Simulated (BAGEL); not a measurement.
# AlSiH3OF2 ((F)2Al-O-SiH3): HF/STO-3G (density fitting with qzvpp-jkfit)

What is the energy change on altering one bond length of AlSiH3OF2 ((F)2Al-O-SiH3) at HF/STO-3G (density fitting with qzvpp-jkfit)? 

Program for the calculation: BAGEL 1.2.2.

5 further runs of the same task are left out: 4 that didn't finish, 1 set aside as unsound or not needed. Runs told in other sessions of the task aren't counted.

## 1. Starting point

AlSiH3OF2 has 8 atoms, charge 0, and is taken as a singlet. Geometry: a GFN2-xTB relaxation, a rough one for these elements and not checked as a minimum.

Bond lengths: Al1–F2 1.640 Å, Al1–F3 1.640 Å, Al1–O4 1.649 Å, O4–Si5 1.642 Å, Si5–H6 1.462 Å, Si5–H7 1.463 Å, Si5–H8 1.462 Å. Angles: F2–Al1–F3 118.5°, F2–Al1–O4 120.7°, F3–Al1–O4 120.7°, Al1–O4–Si5 179.8°, O4–Si5–H6 105.8°, O4–Si5–H7 105.5°, O4–Si5–H8 105.8°, H6–Si5–H7 113.0°, H6–Si5–H8 112.9°, H7–Si5–H8 113.0°.

## 2. The energy at HF/STO-3G (density fitting with qzvpp-jkfit)

hf.json reads:

```json
{ "bagel": [

{
  "title": "molecule",
  "basis": "sto-3g",
  "df_basis": "qzvpp-jkfit",
  "angstrom": "true",
  "geometry": [
    { "atom": "Al", "xyz": [       1.495790,       0.956600,      -0.227570 ] },
    { "atom": "F", "xyz": [       1.835730,       2.225000,       0.754630 ] },
    { "atom": "F", "xyz": [       2.556750,       0.583240,      -1.420950 ] },
    { "atom": "O", "xyz": [       0.117100,       0.076810,      -0.020430 ] },
    { "atom": "Si", "xyz": [      -1.254170,      -0.801120,       0.189990 ] },
    { "atom": "H", "xyz": [      -2.235910,       0.123040,       0.755820 ] },
    { "atom": "H", "xyz": [      -0.889730,      -1.880370,       1.107910 ] },
    { "atom": "H", "xyz": [      -1.625560,      -1.283200,      -1.139400 ] }
  ]
},

{ "title": "hf" },

{ "title": "print", "file": "orbitals.molden", "orbitals": "true" }

]}
```

The run is started by

```console
$ BAGEL_NUM_THREADS=1 BAGEL hf.json > hf.out
```

Standard output:

```text
* using 1 threads per process

  ===============================================================
  ===============================================================

  *** Geometry ***

  { "atom" : "Al", "xyz" : [      2.826633,      1.807712,     -0.430045 ] },
  { "atom" : "F", "xyz" : [      3.469027,      4.204641,      1.426044 ] },
  { "atom" : "F", "xyz" : [      4.831557,      1.102164,     -2.685206 ] },
  { "atom" : "O", "xyz" : [      0.221287,      0.145150,     -0.038607 ] },
  { "atom" : "Si", "xyz" : [     -2.370038,     -1.513897,      0.359029 ] },
  { "atom" : "H", "xyz" : [     -4.225258,      0.232512,      1.428293 ] },
  { "atom" : "H", "xyz" : [     -1.681346,     -3.553384,      2.093646 ] },
  { "atom" : "H", "xyz" : [     -3.071863,     -2.424897,     -2.153154 ] },

  Number of auxiliary basis functions:      541

  Since a DF basis is specified, we compute 2- and 3-index integrals:
    o Being stored without compression. Storage requirement is 0.006 GB

  Number of basis functions:       36
  Number of electrons      :       56

    * METHOD: MOLECULE                             0.20

  *** RHF ***

  === Nuclear Repulsion ===
   278.7169922346

      * DIIS with orbital gradients will be used.

  === RHF iteration (sto-3g) ===
      0       -796.28898401          0.01676665           0.03
      1       -796.41872341          0.00380541           0.03
      2       -796.42455288          0.00082481           0.03
      3       -796.42495898          0.00023840           0.03
      4       -796.42500485          0.00005502           0.03
      5       -796.42500761          0.00000980           0.03
      6       -796.42500770          0.00000205           0.03
      7       -796.42500770          0.00000060           0.03
      8       -796.42500770          0.00000011           0.03
      9       -796.42500770          0.00000004           0.03
     10       -796.42500770          0.00000001           0.03
     11       -796.42500770          0.00000000           0.03
    * SCF iteration converged.

    * Permanent dipole moment:
           (    0.474874,     0.303210,    -0.072317) a.u.

    * METHOD: HF                                   0.47

    * METHOD: PRINT                                0.00

  ===============================================================
```

It took 0.91 s on 1 thread of Arm Neoverse V2, shared host.

## 3. The distorted shape

hf.json reads:

```json
{ "bagel" : [

{
  "title" : "molecule",
  "basis" : "sto-3g",
  "df_basis" : "qzvpp-jkfit",
  "angstrom" : true,
  "geometry" : [
    { "atom" : "Al", "xyz" : [       1.087857,      -0.565500,      -1.406225 ] },
    { "atom" : "F", "xyz" : [       1.835730,       2.225000,       0.754630 ] },
    { "atom" : "F", "xyz" : [       2.148817,      -0.938860,      -2.599605 ] },
    { "atom" : "O", "xyz" : [      -0.290833,      -1.445290,      -1.199085 ] },
    { "atom" : "Si", "xyz" : [      -1.662103,      -2.323220,      -0.988665 ] },
    { "atom" : "H", "xyz" : [      -2.643843,      -1.399060,      -0.422835 ] },
    { "atom" : "H", "xyz" : [      -1.297663,      -3.402470,      -0.070745 ] },
    { "atom" : "H", "xyz" : [      -2.033493,      -2.805300,      -2.318055 ] }
  ]
},

{ "title" : "hf" },

{ "title" : "print", "file" : "orbitals.molden", "orbitals" : true }

]}
```

The run is started by

```console
$ BAGEL_NUM_THREADS=1 BAGEL hf.json > hf.out
```

Standard output:

```text
* using 1 threads per process

  ===============================================================
  ===============================================================

  *** Geometry ***

  { "atom" : "Al", "xyz" : [      2.055752,     -1.068640,     -2.657380 ] },
  { "atom" : "F", "xyz" : [      3.469027,      4.204641,      1.426044 ] },
  { "atom" : "F", "xyz" : [      4.060676,     -1.774188,     -4.912541 ] },
  { "atom" : "O", "xyz" : [     -0.549595,     -2.731202,     -2.265942 ] },
  { "atom" : "Si", "xyz" : [     -3.140919,     -4.390250,     -1.868306 ] },
  { "atom" : "H", "xyz" : [     -4.996139,     -2.643840,     -0.799042 ] },
  { "atom" : "H", "xyz" : [     -2.452228,     -6.429736,     -0.133689 ] },
  { "atom" : "H", "xyz" : [     -3.842745,     -5.301249,     -4.380489 ] },

  Number of auxiliary basis functions:      541

  Since a DF basis is specified, we compute 2- and 3-index integrals:
    o Being stored without compression. Storage requirement is 0.006 GB

  Number of basis functions:       36
  Number of electrons      :       56

    * METHOD: MOLECULE                             0.20

  *** RHF ***

  === Nuclear Repulsion ===
   242.1668119182

      * DIIS with orbital gradients will be used.

  === RHF iteration (sto-3g) ===
      0       -795.79657168          0.01602250           0.03
      1       -790.97931438          0.02627978           0.03
      2       -795.89710668          0.00637876           0.03
      3       -795.91707179          0.00295420           0.03
      4       -795.48164961          0.00808935           0.03
      5       -795.75799675          0.01564191           0.03
      6       -795.50077569          0.00718497           0.03
      7       -795.91379475          0.00332637           0.03
      8       -795.91358209          0.00389123           0.03
      9       -795.92969189          0.00520813           0.03
     10       -795.93957215          0.00547719           0.03
     11       -795.93217912          0.00524846           0.03
     12       -795.96541967          0.00549248           0.03
     13       -795.95747665          0.00548006           0.03
     14       -796.02143908          0.00090106           0.03
     15       -796.02222904          0.00061888           0.03
     16       -796.02258986          0.00076635           0.03
     17       -796.02380406          0.00056514           0.03
     18       -796.02245665          0.00101979           0.04
     19       -796.02461051          0.00050769           0.03
     20       -796.01260434          0.00497267           0.03
     21       -796.02510866          0.00098808           0.03
     22       -796.02278465          0.00335998           0.03
     23       -796.02851660          0.00098864           0.03
     24       -795.79164402          0.01577017           0.03
     25       -796.00290829          0.00669709           0.03
     26       -795.89518487          0.01345332           0.03
     27       -796.03368923          0.00059627           0.03
     28       -796.02939005          0.00291621           0.03
     29       -796.03354795          0.00160541           0.03
     30       -796.03489884          0.00055696           0.03
     31       -796.03440731          0.00146812           0.03
     32       -796.03594312          0.00013113           0.03
     33       -796.03446347          0.00158793           0.03
     34       -796.03552252          0.00103105           0.03
     35       -796.03614192          0.00049366           0.03
     36       -796.03632830          0.00011126           0.03
     37       -796.03633487          0.00006387           0.03
     38       -796.03633816          0.00000728           0.03
     39       -796.03633820          0.00000037           0.03
     40       -796.03633820          0.00000007           0.03
     41       -796.03633820          0.00000004           0.03
     42       -796.03633820          0.00000003           0.03
     43       -796.03633820          0.00000003           0.03
     44       -796.03633820          0.00000003           0.03
     45       -796.03633820          0.00000002           0.03
     46       -796.03633820          0.00000002           0.03
     47       -796.03633820          0.00000001           0.03
     48       -796.03633820          0.00000001           0.03
    * SCF iteration converged.

    * Permanent dipole moment:
           (    0.886145,     1.503227,     0.789785) a.u.

    * METHOD: HF                                   1.60

    * METHOD: PRINT                                0.00

  ===============================================================
```

It took 2 s on 1 thread of Arm Neoverse V2, shared host.

## 4. What came out

At HF/STO-3G (density fitting with qzvpp-jkfit):

```
                                                          quantity          value
                                         first shape: total energy  -796.42501 Eh
                                        first shape: dipole moment         1.44 D
                                          first shape: HOMO energy       -8.01 eV
                                          first shape: LUMO energy       10.62 eV
                                        first shape: HOMO–LUMO gap       18.63 eV
                                     distorted shape: total energy  -796.03634 Eh
                                    distorted shape: dipole moment         4.87 D
                                      distorted shape: HOMO energy       -1.99 eV
                                      distorted shape: LUMO energy        2.96 eV
                                    distorted shape: HOMO–LUMO gap        4.94 eV
energy change with the Al1–F2 bond stretched from 1.640 to 3.608 Å      10.576 eV
```

With the Al1–F2 bond stretched from 1.640 to 3.608 Å the energy rises by 10.58 eV (244 kcal/mol). The first shape isn't relaxed at this level, so the change isn't measured from a minimum. A restricted reference can't describe the breaking bond well at this length. The minimal basis adds a large error of its own.
